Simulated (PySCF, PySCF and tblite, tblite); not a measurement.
**C5H5F3O2: a path driven as a shift of bonds, and NMR exchange**

Aim: the barrier and rate of a shift of bonds in C5H5F3O2 (`CC(=O)/C=C(\O)C(F)(F)F`), and what it does to NMR lines.

Programs: PySCF 2.14.0 with density-fitted response routines of our own, and tblite 0.8.0. All values are computed, except where a source is named. Atoms count from 0 throughout.

## (1) The molecule as given

15 atoms, charge 0, multiplicity 1; geometry from: force field or distance geometry start.

Bonds of the start (Å): C0–C1 1.50, C0–H10 1.13, C0–H11 1.08, C0–H12 1.12, C1–C3 1.47, C1–O2 1.27, C3–C4 1.35, C3–H13 1.08, C4–C6 1.49, C4–O5 1.39, C6–F7 1.35, C6–F8 1.40, C6–F9 1.39, O5–H14 1.02.

## (2) GFN2-xTB relaxation, start minimum

The job: settings as JSON, then the geometry in Å.

```
{"job": {"xc": "GFN2-xTB", "basis": "xTB", "kind": "relax"}, "charge": 0, "multiplicity": 1}
C      2.510500     0.475100    -0.660400
C      1.364700    -0.124600     0.106300
O      1.593300    -0.973500     1.025000
C      0.005900     0.315400    -0.245200
C     -1.018900    -0.227600     0.455400
O     -0.720900    -1.161200     1.446300
C     -2.414800     0.179600     0.133200
F     -2.379800     1.061800    -0.884800
F     -3.126400    -0.961900    -0.254000
F     -3.039800     0.630700     1.287100
H      2.315200     0.264100    -1.750600
H      3.473200     0.066500    -0.372100
H      2.397000     1.578500    -0.511900
H     -0.162500     1.039300    -1.029200
H     -0.801200    -2.154100     1.233000
```

On the command line:

```console
OMP_NUM_THREADS=1 python ens_run.py task.json out
```

This one command runs the whole study; its stages follow in the order run.

The program printed:

```text
step      E/eV     max force
  0    -966.39260    4.087
  1    -966.77769    4.431
  2    -966.98660    1.137
  3    -967.07413    0.944
  4    -967.13249    0.665
  5    -967.15444    0.506
  6    -967.19296    0.761
  7    -967.22808    0.617
  8    -967.25211    0.454
  9    -967.28086    0.499
 10    -967.31326    0.569
 11    -967.34956    0.679
 12    -967.38907    0.642
 13    -967.41303    1.409
 14    -967.47174    1.148
 15    -967.52168    0.725
 16    -967.60404    0.563
 17    -967.62275    1.315
 18    -967.67652    0.711
 19    -967.73780    0.619
 20    -967.77882    0.574
 21    -967.82003    0.579
 22    -967.84269    0.408
 23    -967.85556    0.487
 24    -967.86546    0.228
 25    -967.87069    0.141
 26    -967.87381    0.125
 27    -967.87752    0.147
 28    -967.88022    0.142
 29    -967.88247    0.126
 30    -967.88442    0.097
 31    -967.88636    0.106
 32    -967.88831    0.116
 33    -967.89051    0.135
 34    -967.89288    0.128
 35    -967.89496    0.103
 36    -967.89636    0.089
 37    -967.89732    0.084
 38    -967.89825    0.089
 39    -967.89922    0.082
 40    -967.90001    0.086
 41    -967.90054    0.069
 42    -967.90094    0.046
 43    -967.90137    0.059
 44    -967.90183    0.059
 45    -967.90216    0.037
 46    -967.90231    0.026
 47    -967.90237    0.018
 48    -967.90241    0.016
 49    -967.90245    0.016
 50    -967.90249    0.016
 51    -967.90251    0.015
 52    -967.90254    0.012
 53    -967.90255    0.008
 54    -967.90256    0.009
 55    -967.90257    0.008
 56    -967.90257    0.008
 57    -967.90258    0.010
 58    -967.90259    0.010
 59    -967.90261    0.012
 60    -967.90262    0.012
 61    -967.90263    0.012
 62    -967.90266    0.016
 63    -967.90269    0.017
 64    -967.90271    0.015
 65    -967.90274    0.011
 66    -967.90275    0.010
 67    -967.90277    0.009
 68    -967.90278    0.009
 69    -967.90279    0.009
 70    -967.90280    0.007
 71    -967.90281    0.005
 72    -967.90281    0.005
 73    -967.90282    0.004
 74    -967.90282    0.004
 75    -967.90282    0.006
 76    -967.90283    0.007
 77    -967.90283    0.006
 78    -967.90283    0.004
 79    -967.90283    0.004
 80    -967.90284    0.003
 81    -967.90284    0.004
 82    -967.90284    0.004
 83    -967.90284    0.004
 84    -967.90285    0.005
 85    -967.90285    0.005
 86    -967.90285    0.007
 87    -967.90286    0.007
 88    -967.90286    0.006
 89    -967.90287    0.006
 90    -967.90288    0.007
 91    -967.90288    0.006
 92    -967.90289    0.005
 93    -967.90289    0.004
 94    -967.90289    0.004
 95    -967.90289    0.004
 96    -967.90289    0.006
 97    -967.90290    0.006
 98    -967.90290    0.007
 99    -967.90291    0.007
100    -967.90292    0.007
101    -967.90293    0.008
102    -967.90293    0.006
103    -967.90294    0.005
104    -967.90294    0.004
105    -967.90295    0.005
106    -967.90295    0.004
107    -967.90295    0.002
```

The energy fell by 1.510 eV, and the atoms moved 0.30 Å (root mean square).

## (3) Relaxed scan, to the middle

The job: settings as JSON, then the geometry in Å.

```
{"job": {"xc": "GFN2-xTB", "basis": "xTB", "coordinate": [["d", [14, 5], 1], ["d", [14, 2], -1]], "kind": "drive"}, "charge": 0, "multiplicity": 1}
C      2.465193     0.440411    -0.638889
C      1.345402    -0.240773     0.086384
O      1.534599    -1.145702     0.890496
C      0.001565     0.237942    -0.220428
C     -1.059946    -0.326257     0.394095
O     -0.998933    -1.302470     1.277073
C     -2.484678     0.135076     0.117004
F     -2.530723     1.089265    -0.822563
F     -3.258353    -0.867204    -0.310285
F     -3.061777     0.643032     1.211602
H      2.327445     0.326920    -1.712455
H      3.419093     0.012412    -0.343514
H      2.453395     1.504568    -0.411137
H     -0.128397     1.033261    -0.932196
H     -0.028297    -1.532492     1.392900
```

The program printed:

```text
point  coordinate     E/eV
  0     -0.522     -967.88693
  1     -0.357     -967.84493
  2     -0.183     -967.79376
  3      0.002     -967.77475
```

The highest point is number 3, 2.6 kcal/mol above the first.

## (4) Relaxed scan, from the middle, back

The job: settings as JSON, then the geometry in Å.

```
{"job": {"xc": "GFN2-xTB", "basis": "xTB", "coordinate": [["d", [14, 5], 1], ["d", [14, 2], -1]], "kind": "drive"}, "charge": 0, "multiplicity": 1}
C      2.455945     0.405209    -0.608687
C      1.271870    -0.207030     0.060369
O      1.435748    -1.140712     0.894056
C     -0.024776     0.267707    -0.248901
C     -1.081043    -0.334453     0.401335
O     -0.946523    -1.274956     1.247950
C     -2.514231     0.126809     0.122367
F     -2.563079     1.085227    -0.815329
F     -3.284193    -0.876812    -0.309257
F     -3.093380     0.629501     1.218540
H      2.361940     0.303856    -1.687757
H      3.367772    -0.078900    -0.271905
H      2.497021     1.468182    -0.379876
H     -0.169618     1.059751    -0.958632
H      0.286197    -1.421917     1.261413
```

The program printed:

```text
point  coordinate     E/eV
  0     -0.088     -967.77762
  1     -0.180     -967.79349
  2     -0.269     -967.81746
  3     -0.356     -967.84433
  4     -0.439     -967.86832
  5     -0.521     -967.88676
  6     -0.601     -967.89795
  7     -0.682     -967.90284
```

## (5) Relaxed scan, from the middle, on

job is that of step 4.

The program printed:

```text
point  coordinate     E/eV
  0      0.098     -967.78699
  1      0.189     -967.81182
  2      0.276     -967.84377
  3      0.361     -967.87729
  4      0.444     -967.90754
  5      0.525     -967.93158
  6      0.604     -967.94719
  7      0.684     -967.95508
```

## (6) Nudged elastic band, leg 1

The job: settings as JSON, then the geometry in Å.

```
{"job": {"xc": "GFN2-xTB", "basis": "xTB", "kind": "neb"}, "charge": 0, "multiplicity": 1}
C      2.466451     0.437157    -0.643842
C      1.344854    -0.241011     0.081363
O      1.532482    -1.142755     0.889439
C      0.001638     0.237231    -0.228919
C     -1.060751    -0.322995     0.387726
O     -1.001081    -1.294866     1.275562
C     -2.485292     0.136071     0.105703
F     -2.529170     1.094632    -0.829490
F     -3.253515    -0.866632    -0.330859
F     -3.070227     0.636592     1.199347
H      2.319773     0.341612    -1.717739
H      3.417766    -0.004776    -0.361051
H      2.468401     1.497853    -0.399871
H     -0.127453     1.028880    -0.944899
H     -0.030709    -1.525241     1.393286
```

The program printed:

```text
image   E - E0 / eV
  0       0.0000
  1       0.0261
  2       0.1288
  3      -0.0066
  4      -0.0524
  5      -0.0530
  6      -0.0536
```

The highest point is number 2, 3.0 kcal/mol above the first.

## (7) Saddle search, leg 1

The job: settings as JSON, then the geometry in Å.

```
{"job": {"xc": "GFN2-xTB", "basis": "xTB", "kind": "saddle"}, "charge": 0, "multiplicity": 1}
C      2.458575     0.402465    -0.601321
C      1.274453    -0.210267     0.066294
O      1.434233    -1.141100     0.900719
C     -0.023777     0.264436    -0.249219
C     -1.080638    -0.329032     0.404260
O     -0.947786    -1.270442     1.253872
C     -2.515052     0.129034     0.127116
F     -2.567237     1.091313    -0.806053
F     -3.279078    -0.876289    -0.312866
F     -3.097423     0.621921     1.226291
H      2.368167     0.297894    -1.680811
H      3.369626    -0.080647    -0.259448
H      2.502674     1.465874    -0.375759
H     -0.166444     1.054379    -0.962391
H      0.269708    -1.419539     1.269316
```

The program printed:

```text
step      E/eV     max force
  0    -967.77415   0.0515
  1    -967.77447   0.0455
  2    -967.77449   0.0134
  3    -967.77455   0.0591
  4    -967.77454   0.0197
  5    -967.77462   0.0377
  6    -967.77478   0.0292
  7    -967.77481   0.0886
  8    -967.77489   0.0115
  9    -967.77501   0.0289
 10    -967.77495   0.0032
lowest wavenumbers (cm-1): -1191.6 -11.1 67.6 96.1 147.6 158.2
```

Steps downhill from it reached both ends.

## (8) DFT refinement, start: B3LYP-D3(BJ)/def2-SVP

The job: settings as JSON, then the geometry in Å.

```
{"job": {"xc": "B3LYP", "basis": "def2-SVP", "kind": "refine"}, "charge": 0, "multiplicity": 1}
C      2.465193     0.440411    -0.638889
C      1.345402    -0.240773     0.086384
O      1.534599    -1.145702     0.890496
C      0.001565     0.237942    -0.220428
C     -1.059946    -0.326257     0.394095
O     -0.998933    -1.302470     1.277073
C     -2.484678     0.135076     0.117004
F     -2.530723     1.089265    -0.822563
F     -3.258353    -0.867204    -0.310285
F     -3.061777     0.643032     1.211602
H      2.327445     0.326920    -1.712455
H      3.419093     0.012412    -0.343514
H      2.453395     1.504568    -0.411137
H     -0.128397     1.033261    -0.932196
H     -0.028297    -1.532492     1.392900
```

The program printed:

```text
step      E/eV     max force
  0    -17498.50072   0.8691
  1    -17498.55318   0.2639
  2    -17498.55462   0.1192
  3    -17498.55187   0.3217
  4    -17498.55580   0.0303
  5    -17498.55587   0.0145
```

It took 2 min on 1 thread of Arm Neoverse V1, shared host; peak memory 0.66 GiB.

Relaxing gained 0.055 eV and moved the atoms by 0.06 Å on average (rms).

DFT refinement, saddle of leg 1: B3LYP-D3(BJ)/def2-SVP:

The job: settings as JSON, then the geometry in Å.

```
{"job": {"xc": "B3LYP", "basis": "def2-SVP", "kind": "refine"}, "charge": 0, "multiplicity": 1}
C      2.462861     0.418991    -0.581606
C      1.273337    -0.211662     0.061750
O      1.430276    -1.169600     0.865849
C     -0.023996     0.274575    -0.239992
C     -1.082765    -0.348493     0.382619
O     -0.953029    -1.317957     1.200552
C     -2.515501     0.125576     0.124569
F     -2.590227     0.976882    -0.909507
F     -3.338409    -0.889330    -0.147050
F     -3.012915     0.770538     1.188591
H      2.383591     0.333160    -1.663677
H      3.372953    -0.066669    -0.240736
H      2.496392     1.478397    -0.334848
H     -0.167389     1.088692    -0.925022
H      0.264823    -1.463100     1.218509
```

The program printed:

```text
step      E/eV     max force
  0    -17498.40801   0.8802
  1    -17498.46763   0.2673
  2    -17498.47135   0.1564
  3    -17498.46834   0.4043
  4    -17498.47252   0.0986
  5    -17498.47270   0.1657
  6    -17498.47229   0.1971
  7    -17498.47380   0.0907
  8    -17498.47435   0.0839
  9    -17498.47401   0.2696
 10    -17498.47543   0.0430
 11    -17498.47620   0.1294
 12    -17498.47605   0.0167
 13    -17498.47675   0.0420
 14    -17498.47635   0.0135
```

Run time: 4.9 min. Hardware: 1 thread of Arm Neoverse V1, shared host; peak memory 0.67 GiB.

The energy fell by 0.068 eV, and the atoms moved 0.18 Å (root mean square).

**DFT refinement, end: B3LYP-D3(BJ)/def2-SVP**

The job: settings as JSON, then the geometry in Å.

```
{"job": {"xc": "B3LYP", "basis": "def2-SVP", "kind": "refine"}, "charge": 0, "multiplicity": 1}
C      2.430211     0.409896    -0.618764
C      1.240146    -0.195507     0.042208
O      1.499914    -1.138722     0.910742
C     -0.039253     0.225231    -0.233769
C     -1.135015    -0.370086     0.439311
O     -1.058962    -1.265027     1.278859
C     -2.547469     0.156337     0.085692
F     -2.540185     1.112036    -0.857611
F     -3.331400    -0.827243    -0.370851
F     -3.148348     0.683244     1.159882
H      2.213025     0.669969    -1.650248
H      3.267528    -0.280834    -0.569183
H      2.708085     1.321018    -0.089274
H     -0.208843     1.003695    -0.954900
H      0.645680    -1.466275     1.307832
```

The program printed:

```text
step      E/eV     max force
  0    -17498.51927   0.6838
  1    -17498.57526   0.2021
  2    -17498.58328   0.2828
  3    -17498.57301   0.2257
  4    -17498.58729   0.1013
  5    -17498.59017   0.1669
  6    -17498.59262   0.1226
  7    -17498.59157   0.3918
  8    -17498.59462   0.0680
  9    -17498.59689   0.0722
 10    -17498.59841   0.1153
 11    -17498.59978   0.1364
 12    -17498.60144   0.1040
 13    -17498.60248   0.1402
 14    -17498.60293   0.1222
 15    -17498.60352   0.0638
 16    -17498.60364   0.0278
 17    -17498.60368   0.0161
 18    -17498.60367   0.0144
```

Wall time 6.1 min (1 thread of Arm Neoverse V1, shared host); peak memory 0.67 GiB.

Relaxing gained 0.084 eV and moved the atoms by 0.29 Å on average (rms).

## (9) Shieldings, start: revPBE/pcSseg-1

The job: settings as JSON, then the geometry in Å.

```
{"job": {"kind": "nmr", "xc": "revPBE", "basis": "pcSseg-1", "pop": false}, "charge": 0, "multiplicity": 1}
C      2.499963     0.420832    -0.620756
C      1.317921    -0.214744     0.063063
O      1.484436    -1.128031     0.888546
C     -0.017856     0.263953    -0.257702
C     -1.081658    -0.312847     0.375885
O     -0.984037    -1.279170     1.255395
C     -2.518765     0.122136     0.131655
F     -2.592711     1.069929    -0.812165
F     -3.263443    -0.916524    -0.261868
F     -3.053611     0.613500     1.255683
H      2.397458     0.337321    -1.714677
H      3.427305    -0.065954    -0.293030
H      2.539324     1.496678    -0.381615
H     -0.173057     1.063611    -0.978571
H      0.014316    -1.462699     1.328246
```

The program printed:

```text
coarse grid: 13960 points
cycle   1  E = -642.8484083930  dE =  1.620e+00  |g| = 1.306e+00  |ddm| = 3.634e+00
cycle   2  E = -641.4356535474  dE =  1.413e+00  |g| = 2.998e+00  |ddm| = 3.485e+00
cycle   3  E = -643.0764870472  dE = -1.641e+00  |g| = 5.639e-01  |ddm| = 3.054e+00
cycle   4  E = -643.1413485072  dE = -6.486e-02  |g| = 1.998e-01  |ddm| = 6.294e-01
cycle   5  E = -643.1460032904  dE = -4.655e-03  |g| = 1.121e-01  |ddm| = 2.020e-01
cycle   6  E = -643.1482768148  dE = -2.274e-03  |g| = 4.516e-02  |ddm| = 1.167e-01
cycle   7  E = -643.1486898563  dE = -4.130e-04  |g| = 1.360e-02  |ddm| = 4.320e-02
cycle   8  E = -643.1487289901  dE = -3.913e-05  |g| = 4.218e-03  |ddm| = 1.320e-02
cycle   9  E = -643.1487334893  dE = -4.499e-06  |g| = 1.120e-03  |ddm| = 4.299e-03
final grid: 140128 points
cycle  10  E = -643.2801463705  dE = -2.135e-05  |g| = 2.362e-02  |ddm| = 5.175e-02
cycle  11  E = -643.2794158476  dE =  7.305e-04  |g| = 6.494e-02  |ddm| = 6.506e-02
cycle  12  E = -643.2802471597  dE = -8.313e-04  |g| = 5.455e-03  |ddm| = 5.348e-02
cycle  13  E = -643.2802534477  dE = -6.288e-06  |g| = 1.384e-03  |ddm| = 5.164e-03
cycle  14  E = -643.2802537384  dE = -2.907e-07  |g| = 6.214e-04  |ddm| = 1.464e-03
cycle  15  E = -643.2802538049  dE = -6.656e-08  |g| = 2.500e-04  |ddm| = 6.277e-04
cycle  16  E = -643.2802538188  dE = -1.388e-08  |g| = 6.614e-05  |ddm| = 2.539e-04
cycle  17  E = -643.2802538201  dE = -1.232e-09  |g| = 1.384e-05  |ddm| = 7.284e-05
cycle  18  E = -643.2802538201  dE = -4.115e-11  |g| = 4.621e-06  |ddm| = 1.726e-05
converged SCF energy = -643.2802538201

GIAO shielding tensors (ppm)
atom      isotropic    diamagn.    paramagn.     s11        s22        s33       span
  0 C      148.870     250.264    -101.395    127.922    134.598    184.090     56.168
  1 C      -20.857     249.713    -270.570    -87.269    -70.411     95.108    182.377
  2 O     -171.953     403.451    -575.403   -539.909   -291.076    315.127    855.036
  3 C       82.092     261.295    -179.203    -12.939    101.366    157.849    170.787
  4 C       12.265     255.455    -243.190    -75.619     17.419     94.995    170.614
  5 O      148.457     394.017    -245.560    -17.076    135.295    327.152    344.228
  6 C       51.447     244.300    -192.854     36.273     58.046     60.020     23.747
  7 F      257.181     475.439    -218.259    179.624    249.749    342.169    162.545
  8 F      244.876     468.373    -223.497    169.419    242.489    322.720    153.301
  9 F      242.006     468.906    -226.900    166.291    238.286    321.442    155.151
 10 H       28.886      29.077      -0.192     25.802     28.443     32.413      6.611
 11 H       29.338      27.681       1.658     26.244     27.850     33.921      7.677
 12 H       28.851      28.985      -0.135     25.823     28.302     32.428      6.605
 13 H       25.513      35.827     -10.314     22.071     23.296     31.174      9.103
 14 H       15.463      31.532     -16.070      2.288     13.339     30.761     28.473
```

Wall time 43 s (1 thread of Arm Neoverse V1, shared host); peak memory 0.71 GiB.

This run: HOMO -6.50 eV, LUMO -2.89 eV; dipole 2.94 D.

[end of part 1 of 2]
